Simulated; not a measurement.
# B2PLYP/def2-SVP (core potential) run of TaF5 (tantalum pentafluoride)

What is the vertical ionisation energy of TaF5 (tantalum pentafluoride) at B2PLYP/def2-SVP (core potential)? 

Program for the calculation: unnamed code.

2 further runs of the same task are left out: 2 that didn't finish.

### 1 The molecule

The species is TaF5 (6 atoms), meant as a singlet with charge 0. As SMILES, `F[Ta](F)(F)(F)F`. The shape is that of a PBE0-D4/def2-TZVP optimisation.

Bond lengths: F1–Ta2 1.876 Å, Ta2–F3 1.846 Å, Ta2–F4 1.846 Å, Ta2–F5 1.876 Å, Ta2–F6 1.846 Å. Angles: F1–Ta2–F3 90.0°, F1–Ta2–F4 90.0°, F1–Ta2–F5 180.0°, F1–Ta2–F6 90.0°, F3–Ta2–F4 120.0°, F3–Ta2–F5 90.0°, F3–Ta2–F6 120.0°, F4–Ta2–F5 90.0°, F4–Ta2–F6 120.0°, F5–Ta2–F6 90.0°.

### 2 A single-point energy at B2PLYP/def2-SVP (core potential)

molecule.yaml reads:

```yaml
crystal:
  periodic: [false, false, false]
  atoms:
    - symbol: F
      position_ang: [-1.030170, -1.289830, 0.890600]
    - symbol: Ta
      position_ang: [0.000080, -0.000050, 0.000020]
    - symbol: F
      position_ang: [1.542230, -0.861760, 0.535750]
    - symbol: F
      position_ang: [-0.806180, -0.458120, -1.596180]
    - symbol: F
      position_ang: [1.030090, 1.290020, -0.890420]
    - symbol: F
      position_ang: [-0.736030, 1.319740, 1.060250]
basis:
  gaussian:
    orbitals: def2-SVP
hamiltonian:
  xc: {name: B2PLYP}
accuracy: high
correlation:
  frozen_orbitals: {F: 1, Ta: 0}
output: {orbitals: {seedname: orbitals}}
```

Run with:

```sh
dft run molecule.yaml --threads 1 --pin off --max-ram 3480MiB --events-out events.jsonl --progress --plain --runs-dir runs
```

The program printed:

```text
Warning: RAYON_NUM_THREADS=1 ignored (pool sized by the plan → 1); use --threads N
Functional definition: B2PLYP
  name "B2PLYP"
  parameter a = 0.53
  parameter c = 0.27
  exchange = (1 - a)*b88_x + a*exact_x
  correlation = (1 - c)*lyp_c + c*(mp2_os + mp2_ss)
2159 factors; integrals over basis functions are off by at most 1.5e-8 eV
mean field evaluation 1: about -15100.6922 eV, gradient 7.2e1 eV
mean field evaluation 2: about -15100.8531 eV, gradient 7.2e1 eV
mean field evaluation 4: about -15109.8031 eV, gradient 3.8e0 eV
mean field evaluation 8: about -15109.8671 eV, gradient 1.9e-1 eV
mean field evaluation 16: about -15109.8671 eV, gradient 4.6e-5 eV
mean field -15109.86712582 eV, -555.2773750380 hartree, gradient 2.7e-8 eV, S^2 0.000000; 0 other end points of the search recorded, 0 dependent functions left out
5 core orbitals not correlated: weight in the atoms' cores, before any rotation towards them, 1.000 or more for the frozen orbitals, at most 0.000 for the correlated occupied ones
reference -15109.86715278 eV, -555.2773760288 hartree; 24, 24 occupied and 73, 73 virtual orbitals, 2159 factors
second order -40.87843133 eV of doubles, -0.00000000 eV of singles
Total energy: -15120.90432924 eV, -555.6829847824 hartree
```

Run time: 9.6 s. Hardware: 1 thread of Intel Xeon 6975P-C (Granite Rapids), shared host; peak memory 0.41 GiB.

### 3 The doublet cation at the same level

run.yaml reads:

```yaml
crystal:
  periodic: [false, false, false]
  atoms:
    - symbol: F
      position_ang: [-1.030170, -1.289830, 0.890600]
    - symbol: Ta
      position_ang: [0.000080, -0.000050, 0.000020]
    - symbol: F
      position_ang: [1.542230, -0.861760, 0.535750]
    - symbol: F
      position_ang: [-0.806180, -0.458120, -1.596180]
    - symbol: F
      position_ang: [1.030090, 1.290020, -0.890420]
    - symbol: F
      position_ang: [-0.736030, 1.319740, 1.060250]
basis:
  gaussian:
    orbitals: def2-SVP
accuracy: high
output: {orbitals: {seedname: orbitals}}
hamiltonian:
  xc: {name: B2PLYP}
correlation:
  frozen_orbitals: {F: 1, Ta: 0}
total_charge: 1
magnetization:
  spin_polarized: true
  initial_magnetization: 1
```

Run with:

```sh
dft run run.yaml --threads 1 --pin off --max-ram 3480MiB --events-out events.jsonl --progress --plain --runs-dir runs
```

The program printed, shortened:

```text
Warning: RAYON_NUM_THREADS=1 ignored (pool sized by the plan → 1); use --threads N
Functional definition: B2PLYP
  name "B2PLYP"
[...]
2159 factors; integrals over basis functions are off by at most 1.5e-8 eV
[...]
mean field -15094.75573433 eV, -554.7220416439 hartree, gradient 2.9e-8 eV, S^2 0.764008; 13 other end points of the search recorded, 0 dependent functions left out
5 core orbitals not correlated: weight in the atoms' cores, before any rotation towards them, 1.000 or more for the frozen orbitals, at most 0.000 for the correlated occupied ones
reference -15094.75576235 eV, -554.7220426734 hartree; 24, 23 occupied and 73, 74 virtual orbitals, 2159 factors
second order -40.71163798 eV of doubles, -0.00000000 eV of singles
Total energy: -15105.74790460 eV, -555.1259964506 hartree
```

Run time: 3.5 min. Hardware: 1 thread of Intel Xeon 6975P-C (Granite Rapids), shared host; peak memory 0.64 GiB.

### 4 Outcome

At B2PLYP/def2-SVP (core potential), 5 core orbitals frozen:

| quantity | value |
| --- | --- |
| singlet TaF5: total energy | -555.68298 Eh |
| singlet TaF5: HOMO energy (SCF part's orbitals) | -14.32 eV |
| singlet TaF5: LUMO energy (SCF part's orbitals) | -1.35 eV |
| singlet TaF5: HOMO–LUMO gap (SCF part's orbitals) | 12.97 eV |
| doublet cation: total energy | -555.12600 Eh |
| doublet cation: HOMO energy (SCF part's orbitals) (highest over α and β) | -19.88 eV |
| doublet cation: LUMO energy (SCF part's orbitals) (lowest over α and β) | -15.99 eV |
| doublet cation: ⟨S²⟩ | 0.764 |
| vertical ionisation energy (to the doublet cation) | 15.156 eV |

**Reading.** The vertical ionisation energy comes to 15.16 eV (350 kcal/mol). The negative HOMO energy of the first species, 14.32 eV, lies 0.83 eV below that difference.
